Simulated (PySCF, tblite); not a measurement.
# C7H10BrF: geometry, infrared bands and NMR shifts

Aim: predict the infrared bands and NMR shifts of C7H10BrF (`C=C[C@H]1C[C@@](Br)(CF)C1`).

Computed with tblite 0.8.0 and PySCF 2.14.0, with density-fitted response routines of our own, on a single molecule in the gas phase. Atoms are numbered from 0 throughout.

## 1. The molecule as given

19 atoms, charge 0, multiplicity 1; geometry from: force field or distance geometry start.

Bonds of the start (Å): C0–C1 1.32, C1–C2 1.49, C2–C3 1.55, C3–C4 1.56, C4–Br5 1.99, C4–C6 1.51, C6–F7 1.37, C4–C8 1.56, C8–C2 1.55, C0–H9 1.10, C0–H10 1.09, C1–H11 1.10, C2–H12 1.10, C3–H13 1.10, C3–H14 1.09, C6–H15 1.09, C6–H16 1.09, C8–H17 1.10, C8–H18 1.10.

## 2. Relaxing the molecule with GFN2-xTB

Job settings and geometry (Å):

```
{"job": {"kind": "relax", "xc": "GFN2-xTB", "basis": "xTB"}, "charge": 0, "multiplicity": 1}
C     -3.072300     0.279900     0.139300
C     -1.987500    -0.475300     0.184500
C     -0.737000    -0.050700    -0.495900
C      0.137000     0.967100     0.271700
C      1.387900     0.174300    -0.206900
Br     2.146100     0.893900    -1.895400
C      2.486400    -0.024500     0.815500
F      1.945300    -0.525700     1.966000
C      0.447100    -1.043600    -0.435800
H     -3.996500    -0.025000     0.649100
H     -3.106000     1.221700    -0.403500
H     -1.996000    -1.419400     0.747100
H     -0.955000     0.278700    -1.519700
H      0.004100     0.939100     1.366300
H      0.051900     2.009600    -0.045300
H      2.976700     0.915400     1.089500
H      3.241000    -0.738300     0.477500
H      0.605800    -1.629900    -1.348100
H      0.411400    -1.738300     0.412900
```

Run with:

```sh
$ OMP_NUM_THREADS=1 python probes_run.py task.json out
```

One launch serves the whole session: the jobs run in the order shown.

The program printed:

```text
step      E/eV     max force
  0    -785.32156    1.082
  1    -785.38306    0.544
  2    -785.41538    0.404
  3    -785.42840    0.350
  4    -785.43655    0.262
  5    -785.44103    0.198
  6    -785.44464    0.153
  7    -785.44761    0.162
  8    -785.44997    0.144
  9    -785.45189    0.103
 10    -785.45345    0.090
 11    -785.45467    0.082
 12    -785.45567    0.084
 13    -785.45666    0.082
 14    -785.45769    0.085
 15    -785.45851    0.071
 16    -785.45900    0.056
 17    -785.45930    0.039
 18    -785.45958    0.041
 19    -785.45986    0.048
 20    -785.46013    0.052
 21    -785.46038    0.049
 22    -785.46068    0.051
 23    -785.46106    0.046
 24    -785.46150    0.054
 25    -785.46196    0.056
 26    -785.46245    0.075
 27    -785.46308    0.084
 28    -785.46397    0.102
 29    -785.46515    0.123
 30    -785.46660    0.100
 31    -785.46836    0.093
 32    -785.47054    0.124
 33    -785.47315    0.125
 34    -785.47602    0.136
 35    -785.47895    0.135
 36    -785.48186    0.153
 37    -785.47109    0.609
 38    -785.48666    0.175
 39    -785.48925    0.155
 40    -785.49340    0.403
 41    -785.49775    0.076
 42    -785.49946    0.076
 43    -785.50168    0.242
 44    -785.50353    0.096
 45    -785.50475    0.058
 46    -785.50642    0.066
 47    -785.50755    0.083
 48    -785.50910    0.098
 49    -785.51046    0.080
 50    -785.51136    0.070
 51    -785.51207    0.062
 52    -785.51282    0.102
 53    -785.51370    0.092
 54    -785.51444    0.079
 55    -785.51496    0.051
 56    -785.51535    0.049
 57    -785.51593    0.043
 58    -785.51633    0.038
 59    -785.51655    0.044
 60    -785.51667    0.035
 61    -785.51680    0.027
 62    -785.51703    0.046
 63    -785.51721    0.037
 64    -785.51738    0.032
 65    -785.51752    0.029
 66    -785.51767    0.029
 67    -785.51787    0.035
 68    -785.51812    0.054
 69    -785.51838    0.050
 70    -785.51861    0.042
 71    -785.51880    0.039
 72    -785.51894    0.028
 73    -785.51905    0.027
 74    -785.51911    0.016
 75    -785.51914    0.011
 76    -785.51917    0.010
 77    -785.51918    0.010
```

Step by step: (not every step is listed)

| step | energy from step 0 (eV) | largest force (eV/Å) |
| --- | --- | --- |
| 0 | 0.0000 | 1.0824 |
| 1 | -0.0615 | 0.5437 |
| 2 | -0.0938 | 0.4037 |
| 3 | -0.1068 | 0.3498 |
| 4 | -0.1150 | 0.2625 |
| 5 | -0.1195 | 0.1978 |
| 6 | -0.1231 | 0.1533 |
| 7 | -0.1261 | 0.1615 |
| 8 | -0.1284 | 0.1441 |
| 14 | -0.1361 | 0.0851 |
| 20 | -0.1386 | 0.0522 |
| 26 | -0.1409 | 0.0752 |
| 32 | -0.1490 | 0.1243 |
| 38 | -0.1651 | 0.1753 |
| 44 | -0.1820 | 0.0956 |
| 50 | -0.1898 | 0.0697 |
| 56 | -0.1938 | 0.0488 |
| 62 | -0.1955 | 0.0456 |
| 68 | -0.1966 | 0.0540 |
| 72 | -0.1974 | 0.0284 |
| 73 | -0.1975 | 0.0271 |
| 74 | -0.1975 | 0.0164 |
| 75 | -0.1976 | 0.0109 |
| 76 | -0.1976 | 0.0103 |
| 77 | -0.1976 | 0.0097 |

Distances of close pairs at the start and the end, largest changes first:

| bond | before (Å) | after (Å) | change (Å) |
| --- | --- | --- | --- |
| C3–C4 | 1.556 | 1.532 | -0.024 |
| C4–C8 | 1.556 | 1.532 | -0.024 |
| C0–H9 | 1.099 | 1.076 | -0.022 |
| C4–Br5 | 1.986 | 1.968 | -0.018 |
| C1–H11 | 1.099 | 1.083 | -0.016 |
| C3–H13 | 1.103 | 1.090 | -0.013 |
| C0–H10 | 1.088 | 1.078 | -0.010 |
| C8–H17 | 1.096 | 1.088 | -0.008 |

The final coordinates are the input of the step that follows.

## 3. Vibrational analysis with GFN2-xTB

Job settings and geometry (Å):

```
{"job": {"kind": "ir", "xc": "GFN2-xTB", "basis": "xTB"}, "charge": 0, "multiplicity": 1}
C     -3.133869    -0.126254     0.171995
C     -1.847221    -0.211781     0.453771
C     -0.755057     0.192082    -0.473786
C      0.290094     1.164894     0.122000
C      1.405824     0.170182    -0.213732
Br     2.588669     0.788323    -1.659466
C      2.327842    -0.244652     0.920175
F      1.591913    -0.715958     1.976797
C      0.364976    -0.856106    -0.672931
H     -3.892263    -0.429316     0.872858
H     -3.484032     0.251668    -0.774758
H     -1.516070    -0.594109     1.411224
H     -1.167224     0.549359    -1.418247
H      0.178320     1.313724     1.195766
H      0.357279     2.134118    -0.366439
H      2.910985     0.606880     1.288069
H      2.998759    -1.053284     0.609539
H      0.480946    -1.231000    -1.687175
H      0.290324    -1.699521     0.013413
```

The program printed:

```text
mode    cm-1     km/mol
  1      -7.4      0.20
  2      65.6      0.00
  3     116.1      9.02
  4     167.5      7.44
  5     200.1      2.61
  6     211.6      0.73
  7     293.1      9.36
  8     303.0      0.29
  9     323.9      4.07
 10     376.2      1.69
 11     444.7      2.63
 12     591.9      7.69
 13     660.8      1.16
 14     687.8      1.96
 15     849.3      8.07
 16     853.2      0.28
 17     901.8     11.68
 18     908.9      1.12
 19     924.3      2.08
 20     978.9     18.47
 21    1026.6     12.66
 22    1035.9      4.33
 23    1039.3     50.65
 24    1072.4      0.16
 25    1079.3      4.26
 26    1106.8     18.88
 27    1132.1      0.29
 28    1201.4      3.30
 29    1205.3      0.91
 30    1222.8      0.03
 31    1239.2      6.61
 32    1243.7      0.71
 33    1260.8      2.31
 34    1279.7      9.43
 35    1315.7      1.04
 36    1321.6      1.63
 37    1418.9      1.28
 38    1442.3      1.46
 39    1450.9     10.59
 40    1461.0      5.34
 41    1715.3      9.22
 42    2945.2     15.60
 43    2950.4     35.91
 44    2980.0     14.04
 45    3001.8      6.67
 46    3003.8     11.89
 47    3022.1     20.48
 48    3023.0     24.33
 49    3055.0     25.23
 50    3100.9     23.26
 51    3130.8     45.07
```

The strongest bands and the atoms that carry them (share of the mass-weighted mode):

| cm⁻¹ | km/mol | atoms |
| --- | --- | --- |
| 1039 | 50.6 | C6 49 %, F7 35 % |
| 1107 | 18.9 | C4 30 %, H18 15 %, H13 14 % |
| 2950 | 35.9 | H15 49 %, H16 47 % |
| 3022 | 20.5 | H17 88 % |
| 3023 | 24.3 | H14 88 % |
| 3055 | 25.2 | H11 90 % |
| 3101 | 23.3 | H10 74 %, H9 21 % |
| 3131 | 45.1 | H9 71 %, H10 18 % |

## 4. Shielding tensors: PBE0/pcSseg-1

Settings changed since step 3:

```diff
@@ -1,2 +1,2 @@
-{"job": {"kind": "ir", "xc": "GFN2-xTB", "basis": "xTB"}, "charge": 0, "multiplicity": 1}
+{"job": {"kind": "nmr", "xc": "PBE0", "basis": "pcSseg-1"}, "charge": 0, "multiplicity": 1}
 C     -3.133869    -0.126254     0.171995
```

With the program's defaults for keys left out, this is: GIAO PBE0/pcSseg-1 NMR shielding, non-relativistic, gas phase.

The program printed:

```text
coarse grid: 73616 points
cycle   1  E = -2945.6077616256  dE = -5.730e-02  |g| = 8.598e-01  |ddm| = 4.029e+00
cycle   2  E = -2945.5791302526  dE =  2.863e-02  |g| = 7.872e-01  |ddm| = 9.865e-01
cycle   3  E = -2945.6679710956  dE = -8.884e-02  |g| = 2.256e-01  |ddm| = 7.328e-01
cycle   4  E = -2945.6758346730  dE = -7.864e-03  |g| = 4.929e-02  |ddm| = 1.821e-01
cycle   5  E = -2945.6762190728  dE = -3.844e-04  |g| = 1.228e-02  |ddm| = 4.939e-02
cycle   6  E = -2945.6762556687  dE = -3.660e-05  |g| = 3.938e-03  |ddm| = 1.652e-02
cycle   7  E = -2945.6762592314  dE = -3.563e-06  |g| = 8.495e-04  |ddm| = 4.218e-03
final grid: 156856 points
cycle   8  E = -2945.6762804457  dE = -5.859e-08  |g| = 1.089e-03  |ddm| = 3.329e-03
cycle   9  E = -2945.6762801501  dE =  2.955e-07  |g| = 1.540e-03  |ddm| = 2.288e-03
cycle  10  E = -2945.6762807163  dE = -5.661e-07  |g| = 2.096e-04  |ddm| = 1.437e-03
cycle  11  E = -2945.6762807277  dE = -1.143e-08  |g| = 2.159e-05  |ddm| = 2.328e-04
cycle  12  E = -2945.6762807277  dE = -5.366e-11  |g| = 8.980e-06  |ddm| = 2.542e-05
converged SCF energy = -2945.6762807277

GIAO shielding tensors (ppm)
atom      isotropic    diamagn.    paramagn.     s11        s22        s33       span
  0 C       66.471     252.292    -185.821    -43.061     84.653    157.820    200.881
  1 C       36.208     253.487    -217.279    -86.056     49.693    144.987    231.044
  2 C      153.204     248.531     -95.327    137.774    150.664    171.175     33.401
  3 C      145.109     247.367    -102.259    122.342    137.526    175.459     53.117
  4 C      116.719     250.590    -133.871     86.529    105.143    158.484     71.955
  5 Br    2006.539    3122.145   -1115.606   1378.117   1690.624   2950.876   1572.759
  6 C       98.970     236.008    -137.037     67.375     84.974    144.562     77.187
  7 F      399.393     476.595     -77.203    357.463    389.017    451.697     94.234
  8 C      145.562     247.071    -101.509    122.897    138.318    175.470     52.572
  9 H       26.527      28.122      -1.595     23.518     25.059     31.005      7.487
 10 H       26.380      30.575      -4.195     22.909     25.186     31.044      8.134
 11 H       25.572      31.288      -5.716     22.528     23.603     30.586      8.058
 12 H       28.581      32.959      -4.377     24.184     28.692     32.868      8.683
 13 H       29.019      30.887      -1.869     26.583     27.479     32.993      6.410
 14 H       28.824      30.996      -2.172     24.660     28.532     33.280      8.620
 15 H       27.159      27.508      -0.349     21.482     29.925     30.071      8.589
 16 H       27.159      27.537      -0.378     21.360     30.027     30.089      8.729
 17 H       28.844      30.918      -2.073     24.699     28.481     33.353      8.654
 18 H       28.971      30.837      -1.866     26.558     27.445     32.910      6.352
```

Wall time 50 s (1 thread of INTEL XEON PLATINUM 8581C at 2.10GHz, shared host); peak memory 0.98 GiB.

The references, computed at this level on geometries of the same kind, shield at (ppm): ¹H TMS 31.72, ¹³C TMS 186.9, ¹⁹F CFCl3 170.9, ⁷⁹Br HBr 2622. Their shielding less the atom's gives the shift. The references are single molecules in the gas phase, so shifts against H2O, NH3, PH3, H3PO4 or CFCl3 are not on the usual liquid scales and can be off by tens of ppm. Atoms listed in one row are averaged.

| atoms | environment | σ (ppm) | δ (ppm) | δ scaled to CDCl3 |
| --- | --- | --- | --- | --- |
| C1 | alkene CH | 36.2 | 150.7 | 145.2 |
| C0 | terminal =CH2 carbon | 66.5 | 120.5 | 115.6 |
| C6 | sp3 CH2 bonded to F | 99.0 | 88.0 | 83.9 |
| C4 | fully substituted sp3 carbon bonded to Br | 116.7 | 70.2 | 51.8 |
| C3, C8 | sp3 CH2 in a ring | 145.3 | 41.6 | 38.7 |
| C2 | allylic sp3 CH | 153.2 | 33.7 | 31.0 |
| H11 | hydrogen on an alkene CH | 25.57 | 6.14 | 5.90 |
| H10 | hydrogen on a terminal =CH2 carbon | 26.38 | 5.34 | 5.14 |
| H9 | hydrogen on a terminal =CH2 carbon | 26.53 | 5.19 | 5.00 |
| H15, H16 | hydrogen on an sp3 CH2 bonded to F | 27.16 | 4.56 | 4.40 |
| H12 | hydrogen on an allylic sp3 CH | 28.58 | 3.14 | 3.06 |
| H14, H17 | hydrogen on an sp3 CH2 in a ring | 28.83 | 2.88 | 2.82 |
| H13, H18 | hydrogen on an sp3 CH2 in a ring | 28.99 | 2.72 | 2.67 |
| Br5 | bromine bonded to C | 2007 | 616 | – |
| F7 | fluorine on an sp3 carbon | 399.4 | -228.4 | – |

The scaled column applies a straight-line fit of computed shieldings to shifts measured in CDCl3, with any fitted terms for Cl, Br or S neighbours, and one for carbons that bear F (root-mean-square error 0.16 ppm for H, 1.9 ppm for C).

Charges from the same density, by scheme (e):

| atoms | Mulliken | IAO | Hirshfeld | ESP fit |
| --- | --- | --- | --- | --- |
| C0 | -0.13 | -0.32 | -0.11 | -0.42 |
| C1 | -0.14 | -0.13 | -0.04 | -0.22 |
| C2 | -0.36 | -0.11 | -0.02 | 0.00 |
| C3, C8 | 0.07 | -0.27 | -0.08 | -0.05 |
| C4 | -0.61 | 0.00 | 0.03 | -0.19 |
| Br5 | -0.10 | -0.09 | -0.04 | -0.10 |
| C6 | 0.33 | 0.03 | 0.01 | -0.04 |
| F7 | -0.33 | -0.33 | -0.10 | -0.18 |

Mayer bond orders: C0–C1 1.98, C1–C2 0.98, C2–C3 0.99, C3–C4 0.92, C4–Br5 1.02, C4–C6 0.97, C6–F7 0.89, C4–C8 0.92, C8–C2 0.99.

Ring of atoms C2, C3, C4, C8: NICS(0) -0.1, NICS(1) -0.2, NICS(1)zz 3.3 ppm (means of both faces).

## 5. Results

| quantity | value |
| --- | --- |
| strongest single infrared mode (GFN2-xTB) | 1039 cm⁻¹, 51 km/mol |
| zero-point energy (GFN2-xTB) | 94.8 kcal/mol |
| ¹³C shifts against TMS (PBE0/pcSseg-1, means over atoms taken as alike) | 150.7, 120.5, 88.0, 70.2, 41.6, 33.7 ppm |
| ¹H shifts against TMS (PBE0/pcSseg-1, means over atoms taken as alike) | 6.14, 5.34, 5.19, 4.56, 3.14, 2.88, 2.72 ppm |
| ⁷⁹Br shifts against HBr (PBE0/pcSseg-1) | 616 ppm |
| ¹⁹F shifts against CFCl3 (PBE0/pcSseg-1) | -228.4 ppm |

What this shows: Relaxing lowered the energy by 0.198 eV in 77 steps; the close pair that moved most is C3–C4, from 1.556 to 1.532 Å. The lowest mode is slightly imaginary (7i cm⁻¹), a soft motion within the noise of the Hessian, so the minimum is not strictly shown. Unscaled tight-binding wavenumbers are off by several per cent, some by more. Its intensities can rank the bands wrongly. C4 stands next to heavy halogen, whose spin-orbit shielding this run leaves out, so the computed shift lies too far downfield, most of all for carbon beside Br or I. C1 (alkene CH) lies farthest downfield among carbon, at 150.7 ppm; the olefinic region. H11 (hydrogen on an alkene CH) lies farthest downfield among hydrogen, at 6.14 ppm; a vinylic proton, deshielded by the sp2 carbon and the C=C anisotropy. At PBE0/pcSseg-1: The widest tensor belongs to Br5: span 1573 ppm, with a paramagnetic part of -1116 ppm. Spin-orbit coupling is left out, which matters for shieldings and couplings at and beside the heavy atoms.

Hardware used for the timed runs behind this: one thread of Intel Xeon Platinum 8581C. The machines were shared with other jobs.
